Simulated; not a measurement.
# Ti2VO6: properties of a relaxed candidate, part 3 of 3

This session takes a relaxed cell of Ti2VO6 and sets out to see whether it has a gap, which orbitals make up the states near it and how charge is shared, tighten the relaxation and test it by its phonons.

DFT PBE, scalar-relativistic, plane waves, PAW. Earlier steps stand in the parts before.

## Step 8: Phonon dispersion

input.yaml

```yaml
crystal:
  lattice:
    - [2.8689905254, -4.913361176, 0.0]
    - [2.8689905254, 4.913361176, 0.0]
    - [0.0, 0.0, 6.2812253238]
  atoms:
    - { symbol: Ti, position: [0.0, 0.5, 0.1671548881] }
    - { symbol: Ti, position: [0.5, 0.0, 0.8328451119] }
    - { symbol: V, position: [0.5, 0.5, 0.5], spin: 0.6 }
    - { symbol: O, position: [0.7897406983, 0.2102593017, 0.0] }
    - { symbol: O, position: [0.7802061237, 0.5703186641, 0.3376986154] }
    - { symbol: O, position: [0.4296813359, 0.2197938763, 0.6623013846] }
    - { symbol: O, position: [0.5703186641, 0.7802061237, 0.6623013846] }
    - { symbol: O, position: [0.2197938763, 0.4296813359, 0.3376986154] }
    - { symbol: O, position: [0.2102593017, 0.7897406983, 0.0] }
basis:
  ecutwfc: 420
kpoints:
  mp_grid: { grid: [8, 8, 6] }
hamiltonian:
  xc: pbe
scf:
  occupations: { method: gaussian, width: 0.2 }
output:
  eigenvalues: true
  populations: true
magnetization:
  spin_polarized: true
phonons:
  method: dfpt
  eigenvectors: true
  qmesh: [2, 2, 1]
  temperatures: { t_max: 1000, t_step: 100 }
  qpath:
    path:
      - [[0.0, 0.0, 0.0], [-0.5, 0.5, 0.0], [-0.33523949, 0.66476051, 0.0]]
      - [[0.33523949, 0.33523949, 0.0], [0.0, 0.0, 0.0], [0.0, 0.0, 0.5], [0.33523949, 0.33523949, 0.5]]
      - [[-0.33523949, 0.66476051, 0.5], [-0.5, 0.5, 0.5], [-0.5, 0.5, 0.0]]
      - [[0.0, 0.0, 0.0], [0.0, 0.5, 0.0], [0.0, 0.5, 0.5], [0.0, 0.0, 0.5], [-0.5, 0.5, 0.5]]
    npoints: 8
```

Launch:

```
dft run input.yaml --threads 4 --pin off --max-ram 8192MiB --backend cpu --events-out ev --progress --plain --runs-dir out
```

Log:

```text
Warning: RAYON_NUM_THREADS=4 ignored (pool sized by the plan → 4); use --threads N
Engine: dft, aarch64-unknown-linux-gnu
Pseudopotentials: kind: paw
Pseudopotential: Ti, paw, valence charge 12, recommended cutoff 420 eV (normal), Ti.paw
Pseudopotential: V, paw, valence charge 13, recommended cutoff 420 eV (normal), V.paw
Pseudopotential: O, paw, valence charge 6, recommended cutoff 420 eV (normal), O.paw
Functional definition: PBE
  parameter kappa = 0.804
  parameter beta = 0.06672455060314922
  exchange = pbe_x(kappa = kappa, mu = beta*pi^2/3)
  correlation = pbe_c(beta = beta)
Crystal: 9 atoms, lattice volume = 177.085 Å³
Basis set: ecut = 420 eV, 3489 PW (Γ), exchange–correlation on 80×80×90 points (8 copies of the dense FFT grid, shifted against one another)
Bands: 46, of which v1, the nominal top of the filled ones, is band 37 counted from 1 (36 counted from 0)
Symmetry: 4 space group operations
Space group: C222 (ITA 21), of the structure as read, at distance tolerance 5.6e-5 Å
Magnetic group: BNS 21.38 (UNI 136), of the structure as read, at distance tolerance 5.6e-5 Å
k-points: 84 of 384 (time reversal used)
Non-local potential: Ti, projectors of the file, l = 0: 3, l = 1: 2, l = 2: 3, l = 3: 1
Non-local potential: V, projectors of the file, l = 0: 3, l = 1: 2, l = 2: 3, l = 3: 1
Non-local potential: O, projectors of the file, l = 0: 2, l = 1: 2, l = 2: 1
PAW form: soft (Blöchl's): semilocal exchange-correlation on the pseudo side does not see the compensation charge
PAW one-centre angular grid: Ti, 590 points (default); XC on 64 Gauss nodes
PAW one-centre angular grid: V, 590 points (default); XC on 64 Gauss nodes
PAW one-centre angular grid: O, 110 points (default); XC on 64 Gauss nodes
Initial density: superposition of atomic densities (chi_scale 0.1, normalization cell, long waves kept (reshape's long-wave potential 0.02 eV rms))
Starting moments: Σ|m| = 0.6 μB on 1 of 9 sites
Initial wavefunctions: pseudopotential atomic-orbital guess
Functional: x = pbe(κ = 0.804, μ = 0.2195149727645171), c = pbe(β = 0.06672455060314922)
SCF 1 converged in 14 iterations: F = -11326.511970 eV  dr2 = 9.14e-8
a single point of the input's cell can leave the moments in the input for a lower state (scf.lower_state_search): this run first made a single point of its cell. This run's own SCFs start from the density of the state that the single point found, with the moments in the input. The single point stayed on the moments in the input.
Initial density: read from a saved state, or passed on in memory by an earlier SCF of this step, an earlier step, the calling program or the single point that the run made first
Stability of the state it starts from, as read at its close in the collinear treatment: not read negative (Ritz values of 1 − χ₀K, real part plus size of imaginary part, from 0.68 to 0.75, by its mixing steps under the symmetry group of the SCF that read it); its run was given moments
Starting moments: Σ|m| = 0.6 μB on 1 of 9 sites; this step starts from the density that it was given
iter 1 solved again at ethr=2.16e-7 eV; its pass at ethr=3.10e-3 eV (dr2=1.58e-4 eV) is discarded
SCF iter   1: F=—  HF=-11326.511943 eV  |F-HF|=—  |Δ(HF+E_count)|=         —  Δρ=2.24e-6 (↑1.92e-6 ↓2.24e-6)  dr2=2.95e-8  dr2_m=2.00e-10  M=0.998 μB ∫|m|=1.173 μB  β_m=0.65  ethr=2.16e-7  ⟨swp⟩=3.3  Hψ=47002  notcnv=0
eigensolver tolerance schedule: the retry pair's looser diagonalisation over-reported the residual by 5337.69 of it (diagonalisation noise at 0.59 of the residual, at the tolerance the schedule requests for it); recorded, not acted on — ethr = c·dr2/N_el stays at c = 1.0e-1
preconditioner: auto → none  [metal: Δε(μ)=0.006 eV  Ē_g=9.853 eV  σ=0.200 eV  W_gap=0.02  n_scr=22 (ndim 8)  ℏωp=19.5 eV  f_vac=0.352  D(μ)=3.69/eV (n_scr^D=20)]
SCF iter   2: F=—  HF=-11326.511970 eV  |F-HF|=—  |Δ(HF+E_count)|=   2.74e-5  Δρ=4.80e-6 (↑4.80e-6 ↓3.83e-6)  dr2=1.44e-7  dr2_m=1.08e-9  M=0.998 μB ∫|m|=1.173 μB  β_m=0.30  ethr=4.05e-11  ⟨swp⟩=3.0  Hψ=15433  notcnv=0
SCF iter   3: F=—  HF=-11326.511970 eV  |F-HF|=—  |Δ(HF+E_count)|=   2.42e-8  Δρ=4.91e-7 (↑2.91e-7 ↓4.91e-7)  dr2=8.49e-10  dr2_m=1.18e-10  M=0.998 μB ∫|m|=1.173 μB  β_m=0.29  ethr=4.05e-11  ⟨swp⟩=2.2  Hψ=12615  notcnv=0
SCF iter   4: F=—  HF=-11326.511970 eV  |F-HF|=—  |Δ(HF+E_count)|=  5.46e-11  Δρ=2.53e-7 (↑2.53e-7 ↓2.14e-7)  dr2=3.18e-11  dr2_m=7.57e-11  M=0.998 μB ∫|m|=1.173 μB  β_m=0.53  ethr=1.16e-12  ⟨swp⟩=2.0  Hψ=9912  notcnv=0
SCF iter   5: F=—  HF=-11326.511970 eV  |F-HF|=—  |Δ(HF+E_count)|=  8.55e-11  Δρ=1.57e-7 (↑1.57e-7 ↓1.14e-7)  dr2=9.44e-11  dr2_m=1.01e-11  M=0.998 μB ∫|m|=1.173 μB  β_m=0.45  ethr=1.00e-12  ⟨swp⟩=1.7  Hψ=9177  notcnv=0
SCF iter   6: F=—  HF=-11326.511970 eV  |F-HF|=—  |Δ(HF+E_count)|=  7.28e-12  Δρ=6.86e-8 (↑6.86e-8 ↓6.05e-8)  dr2=1.77e-11  dr2_m=4.17e-12  M=0.998 μB ∫|m|=1.173 μB  β_m=0.44  ethr=1.00e-12  ⟨swp⟩=1.5  Hψ=8178  notcnv=0
SCF iter   7: F=—  HF=-11326.511970 eV  |F-HF|=—  |Δ(HF+E_count)|=  1.82e-12  Δρ=2.12e-8 (↑1.67e-8 ↓2.12e-8)  dr2=1.92e-13  dr2_m=4.81e-13  M=0.998 μB ∫|m|=1.173 μB  β_m=0.56  ethr=1.00e-12  ⟨swp⟩=1.0  Hψ=7728  notcnv=0
SCF iter   8: F=-11326.511970 eV  HF=-11326.511970 eV  |F-HF|=5.46e-12  |Δ(HF+E_count)|=  1.82e-12  Δρ=7.06e-9 (↑7.06e-9 ↓6.01e-9)  dr2=4.01e-13  dr2_m=1.99e-14  M=0.998 μB ∫|m|=1.173 μB  ethr=1.00e-12  ⟨swp⟩=3.4  Hψ=25566  notcnv=0
SCF 2 converged in 8 iterations: F = -11326.511970 eV  dr2 = 4.01e-13
phonons: the bands overlap, so this run is a metal and interpolates without the dipole-dipole term. If the crystal is really an insulator or semiconductor, its LO-TO splitting is missing
NSCF: frozen V_eff on 84 k-points
NSCF: frozen V_eff on 196 k-points
DFPT response loops at q = (0, 0, 0) (fractional): preconditioner auto → none (partly filled bands, converged f_vac=0.352); β = 0.30; Broyden in place of MSR1
NSCF: frozen V_eff on 392 k-points
DFPT response loops at q = (0, -0.5, 0) (fractional): mixed as the last ones told, above
phonons.qmesh, q = [0.0000, -0.5000, 0.0000]: its response loops start from zero, take more passes and end by a threshold: the memory limit or budget leaves too little room for the subspace of the ground state's own states beside the solves, or none could be made (phonons.method)
```

Wall time 43 min (4 threads of Arm Neoverse V2, shared host).

It was stopped at the time limit.

## Step 9: Linear response at Γ

input.yaml, as its differences from that of step 8:

```diff
@@ -31,10 +31 @@
   eigenvectors: true
-  qmesh: [2, 2, 1]
-  temperatures: { t_max: 1000, t_step: 100 }
-  qpath:
-    path:
-      - [[0.0, 0.0, 0.0], [-0.5, 0.5, 0.0], [-0.33523949, 0.66476051, 0.0]]
-      - [[0.33523949, 0.33523949, 0.0], [0.0, 0.0, 0.0], [0.0, 0.0, 0.5], [0.33523949, 0.33523949, 0.5]]
-      - [[-0.33523949, 0.66476051, 0.5], [-0.5, 0.5, 0.5], [-0.5, 0.5, 0.0]]
-      - [[0.0, 0.0, 0.0], [0.0, 0.5, 0.0], [0.0, 0.5, 0.5], [0.0, 0.0, 0.5], [-0.5, 0.5, 0.5]]
-    npoints: 8
```

Launch:

```
dft run input.yaml --threads 4 --pin off --max-ram 8192MiB --backend cpu --events-out ev --progress --plain --runs-dir out
```

Log:

```text
Warning: RAYON_NUM_THREADS=4 ignored (pool sized by the plan → 4); use --threads N
[... 10 set-up lines as earlier in the session ...]
Crystal: 9 atoms, lattice volume = 177.085 Å³
Basis set: ecut = 420 eV, 3489 PW (Γ), exchange–correlation on 80×80×90 points (8 copies of the dense FFT grid, shifted against one another)
Bands: 46, of which v1, the nominal top of the filled ones, is band 37 counted from 1 (36 counted from 0)
[... 2 set-up lines as earlier in the session ...]
Magnetic group: BNS 21.38 (UNI 136), of the structure as read, at distance tolerance 5.6e-5 Å
k-points: 84 of 384 (time reversal used)
[... 8 set-up lines as earlier in the session ...]
Starting moments: Σ|m| = 0.6 μB on 1 of 9 sites
[... 2 set-up lines as earlier in the session ...]
SCF 1 converged in 14 iterations: F = -11326.511970 eV  dr2 = 9.14e-8
a single point of the input's cell can leave the moments in the input for a lower state (scf.lower_state_search): this run first made a single point of its cell. This run's own SCFs start from the density of the state that the single point found, with the moments in the input. The single point stayed on the moments in the input.
k-points: 196 of 384 (irreducible under 1 space group operation, time reversal used)
[... 1 set-up line as earlier in the session ...]
Stability of the state it starts from, as read at its close in the collinear treatment: not read negative (Ritz values of 1 − χ₀K, real part plus size of imaginary part, from 0.68 to 0.75, by its mixing steps under the symmetry group of the SCF that read it); its run was given moments
Starting moments: Σ|m| = 0.6 μB on 1 of 9 sites; this step starts from the density that it was given
iter 1 solved again at ethr=2.17e-7 eV; its pass at ethr=3.10e-3 eV (dr2=1.58e-4 eV) is discarded
SCF iter   1: F=—  HF=-11326.511941 eV  |F-HF|=—  |Δ(HF+E_count)|=         —  Δρ=2.24e-6 (↑1.94e-6 ↓2.24e-6)  dr2=2.95e-8  dr2_m=2.12e-10  M=0.998 μB ∫|m|=1.173 μB  β_m=0.65  ethr=2.17e-7  ⟨swp⟩=3.4  Hψ=109838  notcnv=0
eigensolver tolerance schedule: the retry pair's looser diagonalisation over-reported the residual by 5361.27 of it (diagonalisation noise at 0.60 of the residual, at the tolerance the schedule requests for it); recorded, not acted on — ethr = c·dr2/N_el stays at c = 1.0e-1
preconditioner: auto → none  [metal: Δε(μ)=0.006 eV  Ē_g=9.853 eV  σ=0.200 eV  W_gap=0.02  n_scr=22 (ndim 8)  ℏωp=19.5 eV  f_vac=0.352  D(μ)=3.69/eV (n_scr^D=20)]
SCF iter   2: F=—  HF=-11326.511970 eV  |F-HF|=—  |Δ(HF+E_count)|=   2.88e-5  Δρ=4.82e-6 (↑4.82e-6 ↓3.83e-6)  dr2=1.45e-7  dr2_m=1.12e-9  M=0.998 μB ∫|m|=1.173 μB  β_m=0.30  ethr=4.04e-11  ⟨swp⟩=3.0  Hψ=35947  notcnv=0
SCF iter   3: F=—  HF=-11326.511970 eV  |F-HF|=—  |Δ(HF+E_count)|=   2.44e-8  Δρ=4.92e-7 (↑2.75e-7 ↓4.92e-7)  dr2=8.26e-10  dr2_m=1.17e-10  M=0.998 μB ∫|m|=1.173 μB  β_m=0.29  ethr=4.04e-11  ⟨swp⟩=2.2  Hψ=29491  notcnv=0
SCF iter   4: F=—  HF=-11326.511970 eV  |F-HF|=—  |Δ(HF+E_count)|=  4.73e-11  Δρ=2.47e-7 (↑2.47e-7 ↓2.14e-7)  dr2=2.83e-11  dr2_m=7.47e-11  M=0.998 μB ∫|m|=1.173 μB  β_m=0.53  ethr=1.13e-12  ⟨swp⟩=2.0  Hψ=23189  notcnv=0
SCF iter   5: F=—  HF=-11326.511970 eV  |F-HF|=—  |Δ(HF+E_count)|=  8.19e-11  Δρ=1.53e-7 (↑1.53e-7 ↓1.09e-7)  dr2=8.74e-11  dr2_m=9.65e-12  M=0.998 μB ∫|m|=1.173 μB  β_m=0.46  ethr=1.00e-12  ⟨swp⟩=1.7  Hψ=21483  notcnv=0
SCF iter   6: F=—  HF=-11326.511970 eV  |F-HF|=—  |Δ(HF+E_count)|=  3.64e-12  Δρ=6.91e-8 (↑6.91e-8 ↓6.10e-8)  dr2=1.98e-11  dr2_m=3.83e-12  M=0.998 μB ∫|m|=1.173 μB  β_m=0.44  ethr=1.00e-12  ⟨swp⟩=1.5  Hψ=18870  notcnv=0
SCF iter   7: F=—  HF=-11326.511970 eV  |F-HF|=—  |Δ(HF+E_count)|=  1.82e-12  Δρ=2.05e-8 (↑1.62e-8 ↓2.05e-8)  dr2=1.99e-13  dr2_m=4.62e-13  M=0.998 μB ∫|m|=1.173 μB  β_m=0.53  ethr=1.00e-12  ⟨swp⟩=1.0  Hψ=18032  notcnv=0
SCF iter   8: F=-11326.511970 eV  HF=-11326.511970 eV  |F-HF|=3.64e-12  |Δ(HF+E_count)|=  1.82e-12  Δρ=8.50e-9 (↑8.50e-9 ↓7.25e-9)  dr2=5.72e-13  dr2_m=2.81e-14  M=0.998 μB ∫|m|=1.173 μB  ethr=1.00e-12  ⟨swp⟩=3.4  Hψ=59572  notcnv=0
SCF 2 converged in 8 iterations: F = -11326.511970 eV  dr2 = 5.72e-13
DFPT response loops at Γ: preconditioner auto → none (partly filled bands, converged f_vac=0.352); β = 0.30; Broyden in place of MSR1
the response loops of the zone centre start from zero, take more passes and end by a threshold: the memory limit or budget leaves too little room for the subspace of the ground state's own states beside the solves, or none could be made (phonons.method)
```

It took 14 min on 4 threads of Arm Neoverse V2, shared host.

The run hit its time limit, so its numbers aren't used.

## Step 10: Outcome

What follows sums up all 3 parts.

| quantity | value |
| --- | --- |
| gap | none (metal) |
| states at the Fermi level | 5.78 per eV per cell |
| Bader charges | Ti +2.18, V +2.11, O -1.11 to -1.06 e |

In words: Bands cross the Fermi level: a metal at this level of theory. Of the projected weight within 0.25 eV of the Fermi level, the largest part is V 3d (58 %) and Ti 3d (25 %). Bader charges reach 2.2 e, so charge transfer in this metal is strong. Other magnetic orders were not searched.

In a charged cell the pressure and stress hold a term of the neutralising background, so they aren't those of the solid.
